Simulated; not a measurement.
# Zn2Br3: one candidate structure, part 3 of 3

Where does Zn2Br3 go from the start given, A-type sesquioxide type (P-3m1, No. 164)?

DFT PBE, scalar-relativistic, plane waves, PAW. Earlier steps stand in the parts before.

## Step 4: Relaxing cell and atoms

input.yaml

```yaml
crystal:
  lattice:
    - [3.9092656676, 0.0, 0.0]
    - [-1.9546328338, 3.3855233783, 0.0]
    - [0.0, 0.0, 9.8824410157]
  atoms:
    - { symbol: Zn, position: [0.3333333333, 0.6666666667, 0.1789151948] }
    - { symbol: Zn, position: [0.6666666667, 0.3333333333, 0.8210848052] }
    - { symbol: Br, position: [0.0, 0.0, 0.0] }
    - { symbol: Br, position: [0.3333333333, 0.6666666667, 0.6816938834] }
    - { symbol: Br, position: [0.6666666667, 0.3333333333, 0.3183061166] }
basis:
  ecutwfc: 420
kpoints:
  mp_grid: { grid: [12, 12, 4] }
hamiltonian:
  xc: pbe
scf:
  occupations: { method: gaussian, width: 0.1 }
output:
  forces: true
  stress: true
  eigenvalues: true
relax:
  adjacent_minimum: "off"
  f_tol: 0.01
  max_steps: 80
  cell: { stress_tol: 0.05 }
```

Launch:

```bash
dft run input.yaml --threads 1 --pin off --max-ram 2560MiB --backend cpu --events-out ev --progress --plain --runs-dir out
```

The log of the run:

```text
Warning: RAYON_NUM_THREADS=1 ignored (pool sized by the plan → 1); use --threads N
Engine: dft, x86_64-unknown-linux-gnu
Pseudopotentials: kind: paw
Pseudopotential: Zn, paw, valence charge 12, recommended cutoff 420 eV (normal), Zn.paw
Pseudopotential: Br, paw, valence charge 7, recommended cutoff 420 eV (normal), Br.paw
Functional definition: PBE
  parameter kappa = 0.804
  parameter beta = 0.06672455060314922
  exchange = pbe_x(kappa = kappa, mu = beta*pi^2/3)
  correlation = pbe_c(beta = beta)
Crystal: 5 atoms, lattice volume = 130.793 Å³
Basis set: ecut = 420 eV, 2565 PW (Γ), exchange–correlation on 54×54×144 points (8 copies of the dense FFT grid, shifted against one another)
Bands: 28, of which v1, the nominal top of the filled ones, is band 23 counted from 1 (22 counted from 0)
Symmetry: 12 space group operations
Space group: P-3m1 (ITA 164), of the structure as read, at distance tolerance 5.1e-5 Å
k-points: 69 of 576
Non-local potential: Zn, projectors of the file, l = 0: 2, l = 1: 2, l = 2: 3, l = 3: 1
Non-local potential: Br, projectors of the file, l = 0: 2, l = 1: 2, l = 2: 2
PAW form: soft (Blöchl's): semilocal exchange-correlation on the pseudo side does not see the compensation charge
PAW one-centre angular grid: Zn, 590 points (default); XC on 64 Gauss nodes
PAW one-centre angular grid: Br, 110 points (default); XC on 64 Gauss nodes
Initial density: superposition of atomic densities (neutral atoms: chi_scale 0, normalization atom), corrected by the library's trained network
Initial wavefunctions: pseudopotential atomic-orbital guess
Functional: x = pbe(κ = 0.804, μ = 0.2195149727645171), c = pbe(β = 0.06672455060314922)
SCF iter   1: F=—  HF=-14990.188588 eV  |F-HF|=—  |Δ(HF+E_count)|=         —  Δρ=1.73e-3  dr2=9.15e-3  ethr=1.77e-3  ⟨swp⟩=8.5  Hψ=10062  notcnv=0
preconditioner: auto → LDOS  [metal: Δε(μ)=0.050 eV  Ē_g=10.749 eV  σ=0.100 eV  W_gap=0.27  n_scr=36 (ndim 8)  ℏωp=21.8 eV  f_vac=0.087  D(μ)=1.50/eV (n_scr^D=4)  β→1.0]
SCF iter   2: F=—  HF=-14990.188996 eV  |F-HF|=—  |Δ(HF+E_count)|=   4.08e-4  Δρ=2.45e-3  dr2=6.96e-3  ethr=2.03e-5  ⟨swp⟩=2.2  Hψ=4193  notcnv=0  defer=16
SCF iter   3: F=—  HF=-14990.187302 eV  |F-HF|=—  |Δ(HF+E_count)|=   1.69e-3  Δρ=1.16e-3  dr2=1.07e-3  ethr=1.55e-5  ⟨swp⟩=2.0  Hψ=3213  notcnv=0  defer=16
SCF iter   4: F=—  HF=-14990.186626 eV  |F-HF|=—  |Δ(HF+E_count)|=   6.75e-4  Δρ=1.98e-4  dr2=8.54e-5  ethr=2.38e-6  ⟨swp⟩=2.0  Hψ=3201  notcnv=0  defer=16
SCF iter   5: F=—  HF=-14990.186602 eV  |F-HF|=—  |Δ(HF+E_count)|=   2.43e-5  Δρ=3.94e-5  dr2=3.76e-6  ethr=1.90e-7  ⟨swp⟩=2.9  Hψ=3495  notcnv=0  defer=16
SCF iter   6: F=—  HF=-14990.186603 eV  |F-HF|=—  |Δ(HF+E_count)|=   7.63e-7  Δρ=1.29e-5  dr2=2.61e-7  ethr=8.36e-9  ⟨swp⟩=2.0  Hψ=3307  notcnv=0  defer=16
SCF iter   7: F=-14990.186603 eV  HF=-14990.186603 eV  |F-HF|=2.72e-8  |Δ(HF+E_count)|=   2.50e-7  Δρ=4.48e-6  dr2=2.58e-8  ethr=2.22e-10  ⟨swp⟩=9.8  Hψ=10024  notcnv=0
SCF 1 converged in 7 iterations: F = -14990.186603 eV  dr2 = 2.58e-8
relax step   1: F+E_penalty+E_count = -14990.18660298 eV  Δ(F+E_penalty+E_count) = +0.000e0 eV  max|allowed force component| = 4.450e-2 eV/Å  Δτ_max = 0.0000 Å  P = +0.315 GPa  Ω = 130.793 Å³  (7 SCF iters, dr2 threshold 1.00e-7 eV, accepted)
Crystal: 5 atoms, lattice volume = 134.059 Å³
Basis set: ecut = 420 eV, 2613 PW (Γ), exchange–correlation on 54×54×144 points (8 copies of the dense FFT grid, shifted against one another)
Initial density: handed on by an earlier stage of this run
Initial wavefunctions: those handed on with the density
iter 1 solved again at ethr=4.07e-5 eV; its pass at ethr=3.10e-3 eV (dr2=1.83e-2 eV) is discarded
SCF iter   1: F=—  HF=-14990.195982 eV  |F-HF|=—  |Δ(HF+E_count)|=         —  Δρ=3.22e-3  dr2=1.75e-2  ethr=4.07e-5  ⟨swp⟩=1.3  Hψ=9975  notcnv=0
preconditioner: auto → LDOS  [metal: Δε(μ)=0.074 eV  Ē_g=10.736 eV  σ=0.100 eV  W_gap=0.40  n_scr=36 (ndim 8)  ℏωp=21.5 eV  f_vac=0.111  D(μ)=1.38/eV (n_scr^D=4)  β→1.0]
SCF iter   2: F=—  HF=-14990.195339 eV  |F-HF|=—  |Δ(HF+E_count)|=   6.43e-4  Δρ=2.65e-3  dr2=1.43e-2  ethr=3.90e-5  ⟨swp⟩=2.0  Hψ=3793  notcnv=0
SCF iter   3: F=—  HF=-14990.190479 eV  |F-HF|=—  |Δ(HF+E_count)|=   4.86e-3  Δρ=5.54e-4  dr2=3.97e-4  ethr=3.17e-5  ⟨swp⟩=2.0  Hψ=3489  notcnv=0
SCF iter   4: F=—  HF=-14990.190337 eV  |F-HF|=—  |Δ(HF+E_count)|=   1.42e-4  Δρ=3.22e-4  dr2=7.24e-5  ethr=8.81e-7  ⟨swp⟩=2.0  Hψ=3599  notcnv=0  defer=1
SCF iter   5: F=—  HF=-14990.190330 eV  |F-HF|=—  |Δ(HF+E_count)|=   7.87e-6  Δρ=6.31e-5  dr2=3.24e-6  ethr=1.61e-7  ⟨swp⟩=2.0  Hψ=3208  notcnv=0  defer=1
SCF iter   6: F=—  HF=-14990.190330 eV  |F-HF|=—  |Δ(HF+E_count)|=   2.74e-7  Δρ=2.18e-5  dr2=4.63e-7  ethr=7.19e-9  ⟨swp⟩=3.0  Hψ=3604  notcnv=0  defer=1
SCF iter   7: F=-14990.190330 eV  HF=-14990.190330 eV  |F-HF|=2.66e-9  |Δ(HF+E_count)|=   3.68e-8  Δρ=3.68e-6  dr2=1.29e-8  ethr=6.03e-10  ⟨swp⟩=7.9  Hψ=8499  notcnv=0
SCF 2 converged in 7 iterations: F = -14990.190330 eV  dr2 = 1.29e-8
relax step   2: F+E_penalty+E_count = -14990.19032991 eV  Δ(F+E_penalty+E_count) = -3.727e-3 eV  max|allowed force component| = 3.321e-2 eV/Å  Δτ_max = 0.0674 Å  P = +0.160 GPa  Ω = 134.059 Å³  energy of the carried Pulay correction = -7.502e-4 eV  (7 SCF iters, dr2 threshold 2.71e-7 eV, accepted)
Crystal: 5 atoms, lattice volume = 135.481 Å³
Basis set: ecut = 420 eV, 2697 PW (Γ), exchange–correlation on 54×54×144 points (8 copies of the dense FFT grid, shifted against one another)
iter 1 solved again at ethr=2.33e-6 eV; its pass at ethr=3.10e-3 eV (dr2=1.05e-3 eV) is discarded
SCF iter   1: F=—  HF=-14990.191578 eV  |F-HF|=—  |Δ(HF+E_count)|=         —  Δρ=7.10e-4  dr2=1.10e-3  ethr=2.33e-6  ⟨swp⟩=2.5  Hψ=10962  notcnv=0
preconditioner: auto → LDOS  [insulator: Δε(μ)=0.097 eV  Ē_g=10.721 eV  σ=0.100 eV  W_gap=0.51  n_scr=36 (ndim 8)  ℏωp=21.4 eV  f_vac=0.111  D(μ)=1.32/eV (n_scr^D=4)  ε∞_Penn≈5.0  β→1.0]
SCF iter   2: F=—  HF=-14990.191411 eV  |F-HF|=—  |Δ(HF+E_count)|=   1.67e-4  Δρ=6.76e-4  dr2=4.06e-4  ethr=2.33e-6  ⟨swp⟩=2.0  Hψ=3292  notcnv=0
SCF iter   3: F=—  HF=-14990.191312 eV  |F-HF|=—  |Δ(HF+E_count)|=   9.83e-5  Δρ=2.26e-4  dr2=6.84e-5  ethr=9.03e-7  ⟨swp⟩=2.0  Hψ=3283  notcnv=0
SCF iter   4: F=—  HF=-14990.191275 eV  |F-HF|=—  |Δ(HF+E_count)|=   3.76e-5  Δρ=4.68e-5  dr2=5.25e-6  ethr=1.52e-7  ⟨swp⟩=2.0  Hψ=3266  notcnv=0
SCF iter   5: F=-14990.191274 eV  HF=-14990.191274 eV  |F-HF|=9.83e-8  |Δ(HF+E_count)|=   2.92e-7  Δρ=1.29e-5  dr2=2.72e-7  ethr=9.49e-10  ⟨swp⟩=5.1  Hψ=9877  notcnv=0
SCF 3 converged in 5 iterations: F = -14990.191274 eV  dr2 = 2.72e-7
relax step   3: F+E_penalty+E_count = -14990.19127423 eV  Δ(F+E_penalty+E_count) = -9.443e-4 eV  max|allowed force component| = 1.701e-2 eV/Å  Δτ_max = 0.0045 Å  P = -0.154 GPa  Ω = 135.481 Å³  energy of the carried Pulay correction = -1.071e-3 eV  (5 SCF iters, dr2 threshold 4.27e-7 eV, accepted)
[... 11 lines left out ...]
relax step   4: F+E_penalty+E_count = -14990.19238602 eV  Δ(F+E_penalty+E_count) = -1.112e-3 eV  max|allowed force component| = 9.548e-3 eV/Å  Δτ_max = 0.0192 Å  P = -0.065 GPa  Ω = 135.898 Å³  energy of the carried Pulay correction = -1.164e-3 eV  (6 SCF iters, dr2 threshold 1.20e-7 eV, accepted)
[... 12 lines left out ...]
relax step   5: F+E_penalty+E_count = -14990.19324630 eV  Δ(F+E_penalty+E_count) = -8.603e-4 eV  max|allowed force component| = 3.518e-3 eV/Å  Δτ_max = 0.0371 Å  P = +0.006 GPa  Ω = 137.221 Å³  energy of the carried Pulay correction = -1.459e-3 eV  (7 SCF iters, dr2 threshold 3.36e-8 eV, accepted)
[... 14 lines left out ...]
relax step   6: F+E_penalty+E_count = -14990.19325544 eV  Δ(F+E_penalty+E_count) = -9.140e-6 eV  max|allowed force component| = 1.190e-3 eV/Å  Δτ_max = 0.0261 Å  P = +0.020 GPa  Ω = 138.321 Å³  energy of the carried Pulay correction = -1.702e-3 eV  (9 SCF iters, accepted)
[... 13 lines left out ...]
relax step   7: F+E_penalty+E_count = -14990.19317441 eV  Δ(F+E_penalty+E_count) = +8.102e-5 eV  max|allowed force component| = 6.259e-4 eV/Å  Δτ_max = 0.0099 Å  P = +0.008 GPa  Ω = 138.822 Å³  energy of the carried Pulay correction = -1.812e-3 eV  (8 SCF iters, accepted)
Initial wavefunctions: pseudopotential atomic-orbital guess (no wavefunctions were taken with the density)
iter 1 solved again at ethr=1.57e-6 eV; its pass at ethr=3.10e-3 eV (dr2=7.05e-4 eV) is discarded
SCF iter   1: F=—  HF=-14990.186293 eV  |F-HF|=—  |Δ(HF+E_count)|=         —  Δρ=4.33e-4  dr2=7.46e-6  ethr=1.57e-6  ⟨swp⟩=3.1  Hψ=14899  notcnv=0
preconditioner: auto → LDOS  [metal: Δε(μ)=0.071 eV  Ē_g=10.743 eV  σ=0.100 eV  W_gap=0.37  n_scr=36 (ndim 8)  ℏωp=21.1 eV  f_vac=0.138  D(μ)=1.32/eV (n_scr^D=4)  β→1.0]
SCF iter   2: F=—  HF=-14990.194908 eV  |F-HF|=—  |Δ(HF+E_count)|=   8.62e-3  Δρ=1.04e-4  dr2=8.53e-6  ethr=1.66e-8  ⟨swp⟩=3.1  Hψ=4202  notcnv=0
SCF iter   3: F=—  HF=-14990.194882 eV  |F-HF|=—  |Δ(HF+E_count)|=   2.65e-5  Δρ=8.47e-5  dr2=5.29e-6  ethr=1.66e-8  ⟨swp⟩=2.0  Hψ=3285  notcnv=0
SCF iter   4: F=—  HF=-14990.194902 eV  |F-HF|=—  |Δ(HF+E_count)|=   2.06e-5  Δρ=3.39e-5  dr2=8.69e-7  ethr=1.18e-8  ⟨swp⟩=2.0  Hψ=2748  notcnv=0
SCF iter   5: F=—  HF=-14990.194903 eV  |F-HF|=—  |Δ(HF+E_count)|=   9.53e-7  Δρ=7.47e-6  dr2=4.53e-8  ethr=1.93e-9  ⟨swp⟩=2.0  Hψ=3120  notcnv=0
SCF iter   6: F=—  HF=-14990.194903 eV  |F-HF|=—  |Δ(HF+E_count)|=   1.19e-7  Δρ=8.53e-7  dr2=5.99e-10  ethr=1.01e-10  ⟨swp⟩=2.0  Hψ=3283  notcnv=0
SCF iter   7: F=-14990.194903 eV  HF=-14990.194903 eV  |F-HF|=8.19e-10  |Δ(HF+E_count)|=  9.24e-10  Δρ=1.60e-7  dr2=1.54e-11  ethr=1.00e-12  ⟨swp⟩=4.1  Hψ=10294  notcnv=0
the search or the solves at the SCF's close seem to have found levels that the self-consistency loop had missed (the run counts 1). By its estimate they hold under 1e-12 electrons; where the run keeps them, the occupations were computed again with them
SCF 8 converged in 7 iterations: F = -14990.194903 eV  dr2 = 1.54e-11
relax step   8: F+E_penalty+E_count = -14990.19490329 eV  Δ(F+E_penalty+E_count) = -1.729e-3 eV  max|allowed force component| = 3.248e-4 eV/Å  Δτ_max = 0.0000 Å  P = +0.005 GPa  Ω = 138.822 Å³  stress off target by 5.04e-3 GPa  SCF on the basis re-selected at this cell (its energy is not comparable with the rows above)  (7 SCF iters)
basis re-selected at this cell: Δ(F+E_penalty+E_count) = -1.729e-3 eV, ΔP = -0.003 GPa vs the last step (what re-selecting the basis moved, of the pressure what is left beyond the Pulay correction that the steps carried, after the strain that the cell walked since its last selection, with what the two solves' SCF thresholds leave and, on support functions, any second-order correction that the steps lacked; it is no measure of the basis error at this ecutwfc). This SCF's stress stands 5.04e-3 GPa from its target on what of the cell is left free (relax.cell.stress_tol is 5.00e-2 GPa) and its largest allowed force component is 3.25e-4 eV/Å (relax.f_tol is 1.00e-2 eV/Å): within both
SCF converged after 7 iterations
Free energy (F): -14990.194903 eV
Harris-Foulkes:  -14990.194903 eV  (|F-HF|=8.19e-10)
Internal energy: -14990.188294 eV  (E = F + TS)
E sigma→0 (E₀):  -14990.191598 eV
Entropy (-TS):   -0.006610 eV (-1.322 meV/atom)
Fermi energy:    5.507165 eV
--- Per-component energies (eV) ---
  E_band       = -94.691959
  E_kinetic    = 657.962966
  E_local      = -5886.764086  (includes V_loc(G=0)·N_el)
  E_nonlocal   = 1444.072479
  E_hartree    = 2468.261645
  E_xc         = -1063.040149
  E_vxc        = -408.388504  (∫ρ·V_xc dr)
  E_paw        = -10401.298759  (= ΣΔE_a)
  E_vpaw       = -838.097287  (= ΣTr[D̂ρ^β])
  E_aug_tail   = -0.000729  (compensation charges beyond the density's cutoff)
  E_ewald      = -2209.381660
  E_smearing   = -0.006610  (= −TS)
  E_closure    = -0.000000  (closes the sum)
  Σ components = -14990.194903   (vs F -14990.194903, Δ=0.00e0)
--- Forces (eV/Å), atoms counted from 1 ---
  atom   1  Zn     0.00000000    -0.00000000     0.00032484
  atom   2  Zn    -0.00000000     0.00000000    -0.00032484
  atom   3  Br     0.00000000     0.00000000     0.00000000
  atom   4  Br    -0.00000000     0.00000000    -0.00025165
  atom   5  Br     0.00000000    -0.00000000     0.00025165
  max |Σ_I F_I| component: 1.04e-17 eV/Å
--- Stress (GPa, compression-positive) ---
        0.005041      -0.000000       0.000000
        0.000000       0.005041      -0.000000
        0.000000      -0.000000       0.004639
  P = ⅓ Tr σ = 0.0049 GPa (0.049 kbar)
--- Band table (eV; the first three rows and the last of 69) ---
  k-point 0: bands = ["-11.5808", "-11.0944", "-10.9597", "-2.5309", "-2.5309", "-2.5077", "-2.4608", "-2.4608", "-2.3841", "-2.2798", "-2.2798", "-2.2597", "-2.2597", "-1.2817", "0.0450", "1.8076", "1.8076", "1.9107", "2.1990", "2.1990", "2.2585", "2.2585", "4.5363", "6.4607", "7.3837", "9.7482", "9.7482", "9.9510"]
  k-point 1: bands = ["-11.5786", "-11.1074", "-10.9487", "-2.5310", "-2.5310", "-2.5168", "-2.4607", "-2.4607", "-2.3797", "-2.2798", "-2.2798", "-2.2597", "-2.2597", "-1.3039", "0.1524", "1.7510", "1.8068", "1.8068", "2.2060", "2.2060", "2.2523", "2.2523", "4.7272", "6.3125", "7.4074", "9.7393", "9.7393", "9.9794"]
  k-point 2: bands = ["-11.5763", "-11.1190", "-10.9392", "-2.5311", "-2.5311", "-2.5254", "-2.4606", "-2.4606", "-2.3758", "-2.2798", "-2.2798", "-2.2597", "-2.2597", "-1.3243", "0.2747", "1.5826", "1.8060", "1.8060", "2.2158", "2.2158", "2.2433", "2.2433", "4.9421", "6.1364", "7.4271", "9.7307", "9.7307", "10.0075"]
  k-point 68: bands = ["-11.0375", "-10.7034", "-10.7034", "-2.5283", "-2.4380", "-2.4017", "-2.4017", "-2.3249", "-2.2853", "-2.2853", "-2.2550", "-2.2380", "-2.2380", "-1.0830", "-1.0830", "-0.3287", "0.1567", "0.1567", "0.6138", "1.5343", "1.5343", "1.7514", "6.0657", "6.0657", "9.0459", "10.1123", "10.1123", "10.4511"]
--- Relaxed structure (7 steps of the walk, 7 accepted, 1 SCFs on fresh bases) ---
  F+E_penalty+E_count = -14990.19490329 eV   max|allowed force component| = 3.248e-4 eV/Å   (the final SCF, on the basis selected at the relaxed cell)
  cell:  # Å, volume = 138.8220 Å³
    - [3.9243292661876645, -2.422602076955428e-33, -2.861896584901711e-17]
    - [-1.9621646330938323, 3.398568837333262, 2.146422438676284e-17]
    - [-7.23474089460405e-17, 2.0884898015084265e-17, 10.408704255587251]
  atoms:
    - { symbol: Zn, position: [0.33333333333333337, 0.6666666666666667, 0.17104284589494653] }
    - { symbol: Zn, position: [0.6666666666666667, 0.33333333333333337, 0.8289571541050539] }
    - { symbol: Br, position: [-1.9745289065361902e-34, 6.408700252627921e-35, -7.021437206539937e-20] }
    - { symbol: Br, position: [0.33333333333333337, 0.6666666666666667, 0.6977996126565396] }
    - { symbol: Br, position: [0.6666666666666667, 0.33333333333333337, 0.3022003873434607] }
```

Run time: 61 s. Hardware: 1 thread of Intel Xeon 6975P-C (Granite Rapids), shared host; peak memory 0.55 GiB.

Step by step:

```
step  E - E(step 1) (eV/cell)  largest force component (eV/Å)  pressure (GPa)  volume (Å³)
   1                   0.0000                          0.0445            0.32       130.79
   2                  -0.0037                          0.0332            0.16       134.06
   3                  -0.0047                          0.0170           -0.15       135.48
   4                  -0.0058                          0.0095           -0.07       135.90
   5                  -0.0066                          0.0035            0.01       137.22
   6                  -0.0067                          0.0012            0.02       138.32
   7                  -0.0066                          0.0006            0.01       138.82
   8                  -0.0083                          0.0003            0.00       138.82
```

Step 1 is the start. Step 8 repeats the geometry before it on a plane-wave basis chosen anew for that cell, so its energy need not be comparable with the rows above.

|  | before | after | change |
| --- | --- | --- | --- |
| a (Å) | 3.909 | 3.924 | +0.4 % |
| b (Å) | 3.909 | 3.924 | +0.4 % |
| c (Å) | 9.882 | 10.409 | +5.3 % |
| volume (Å³/atom) | 26.16 | 27.76 | +6.1 % |
| shortest distance (Å) | 2.644 | 2.645 | 0.0 % |
| space group (0.01 Å) | P-3m1 | P-3m1 | same |

Forces and stress were held to the start's 12 operations: a distortion of lower symmetry was not tested.

## Step 5: Relaxation repeated from the new cell

input.yaml

```yaml
crystal:
  lattice:
    - [3.9243292662, 0.0, 0.0]
    - [-1.9621646331, 3.3985688373, 0.0]
    - [0.0, 0.0, 10.4087042556]
  atoms:
    - { symbol: Zn, position: [0.3333333333, 0.6666666667, 0.1710428459] }
    - { symbol: Zn, position: [0.6666666667, 0.3333333333, 0.8289571541] }
    - { symbol: Br, position: [0.0, 0.0, 0.0] }
    - { symbol: Br, position: [0.3333333333, 0.6666666667, 0.6977996127] }
    - { symbol: Br, position: [0.6666666667, 0.3333333333, 0.3022003873] }
basis:
  ecutwfc: 420
kpoints:
  mp_grid: { grid: [12, 12, 4] }
hamiltonian:
  xc: pbe
scf:
  occupations: { method: gaussian, width: 0.1 }
output:
  forces: true
  stress: true
  eigenvalues: true
relax:
  adjacent_minimum: "off"
  f_tol: 0.01
  max_steps: 80
  cell: { stress_tol: 0.05 }
```

Launch:

```bash
dft run input.yaml --threads 1 --pin off --max-ram 2560MiB --backend cpu --events-out ev --progress --plain --runs-dir out
```

The log of the run (excerpt; [...] marks lines left out):

```text
Warning: RAYON_NUM_THREADS=1 ignored (pool sized by the plan → 1); use --threads N
[...]
[... 4 set-up lines as earlier in the session ...]
[...]
Crystal: 5 atoms, lattice volume = 138.822 Å³
[...]
  cell:  # Å, volume = 138.8220 Å³
    - [3.9243292661746287, 0.0, 0.0]
    - [-1.9621646330873144, 3.3985688373219722, 0.0]
    - [0.0, 0.0, 10.4087042556]
  atoms:
    - { symbol: Zn, position: [0.3333333333333333, 0.6666666666666666, 0.1710428459] }
    - { symbol: Zn, position: [0.6666666666666666, 0.3333333333333333, 0.8289571541] }
    - { symbol: Br, position: [0.0, 0.0, 0.0] }
    - { symbol: Br, position: [0.3333333333333333, 0.6666666666666666, 0.6977996127] }
    - { symbol: Br, position: [0.6666666666666666, 0.3333333333333333, 0.3022003873] }
```

It took 16 s on 1 thread of Intel Xeon 6975P-C (Granite Rapids), shared host; peak memory 0.55 GiB.

Relaxation path:

```csv
step,energy from step 1 (eV/cell),largest force component (eV/Å),pressure (GPa),volume (Å³)
1,0.0000,0.0003,0.00,138.82
2,0.0000,0.0003,0.00,138.82
```

Step 1 is the start. Step 2 repeats the geometry before it on a plane-wave basis chosen anew for that cell, so its energy need not be comparable with the rows above.

|  | before | after | change |
| --- | --- | --- | --- |
| a (Å) | 3.924 | 3.924 | 0.0 % |
| b (Å) | 3.924 | 3.924 | 0.0 % |
| c (Å) | 10.409 | 10.409 | 0.0 % |
| volume (Å³/atom) | 27.76 | 27.76 | 0.0 % |
| shortest distance (Å) | 2.645 | 2.645 | 0.0 % |
| space group (0.01 Å) | P-3m1 | P-3m1 | same |

Forces and stress were held to the start's 12 operations: a distortion of lower symmetry was not tested.

## Step 6: Results

The summary covers parts 1 to 3. Changes of volume or cell count from the first structure of part 1.

Formation energies count from the elements, computed with the same settings in runs not shown here.

```
                          quantity                                                                        value
                              cell  a = 3.924 Å, b = 3.924 Å, c = 10.409 Å, α = 90.00°, β = 90.00°, γ = 120.00°
                       space group                                                              P-3m1 (No. 164)
                            volume                                                                27.76 Å³/atom
                   gap on the mesh                                                                 none (metal)
formation energy from the elements                                                               -0.517 eV/atom
```

**Reading.** The space group stayed P-3m1, and from the first guess the volume went from 22.90 to 27.76 Å³/atom. With -0.52 eV/atom it lies under the elements, which doesn't yet make it stable against other compounds of them. The final runs have no spin polarisation, so no magnetic state was tried and one may lie lower. Layers here are held mostly by dispersion, which this level lacks, so their spacing and the stiffness across them are unreliable there.
